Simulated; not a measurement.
# Li2S: the cost of one run

Method: DFT PBE, scalar-relativistic, plane waves, PAW.

### Step 1. The structure to begin with

It takes space group Fm-3m (No. 225, cubic). The conventional cell has a = 5.706 Å, b = 5.706 Å, c = 5.706 Å, α = 90.00°, β = 90.00°, γ = 90.00°. Li (site symmetry -43m) has 4 S at 2.47 Å as nearest neighbours. S (site symmetry m-3m) is surrounded by 8 Li at 2.47 Å.

Structure file:

```xyz
3
Lattice="0.0000 2.8529 2.8529 2.8529 0.0000 2.8529 2.8529 2.8529 0.0000" Properties=species:S:1:pos:R:3 pbc="T T T"
Li    1.4264    1.4264    1.4264
Li    4.2793    4.2793    4.2793
S     0.0000    0.0000    0.0000
```

This cell was relaxed beforehand with the same method: volume 15.48 Å³/atom, gap on the mesh 3.39 eV.

### Step 2. Relaxing at 40 GPa

At a set pressure the run lowers the enthalpy E + PV, so the energy alone may rise along the way.

input.yaml

```yaml
crystal:
  lattice:
    - [0.0, 2.852855466, 2.852855466]
    - [2.852855466, 0.0, 2.852855466]
    - [2.852855466, 2.852855466, 0.0]
  atoms:
    - { symbol: Li, position: [0.25, 0.25, 0.25] }
    - { symbol: Li, position: [0.75, 0.75, 0.75] }
    - { symbol: S, position: [0.0, 0.0, 0.0] }
basis:
  ecutwfc: 420
kpoints:
  mp_grid: { grid: [8, 8, 8] }
hamiltonian:
  xc: pbe
scf:
  occupations: { method: fixed }
output:
  forces: true
  stress: true
  eigenvalues: true
relax:
  adjacent_minimum: "off"
  f_tol: 0.001
  max_steps: 60
  cell: { stress_tol: 0.02, p_target: 40.0 }
```

Run with:

```sh
$ dft run input.yaml --threads 1 --pin off --max-ram 1228MiB --backend cpu --events-out ev --progress --plain --runs-dir out
```

What time and memory should one allow on 1 thread of an Arm CPU, shared host?

About 11 s, with a peak of 0.29 GiB.
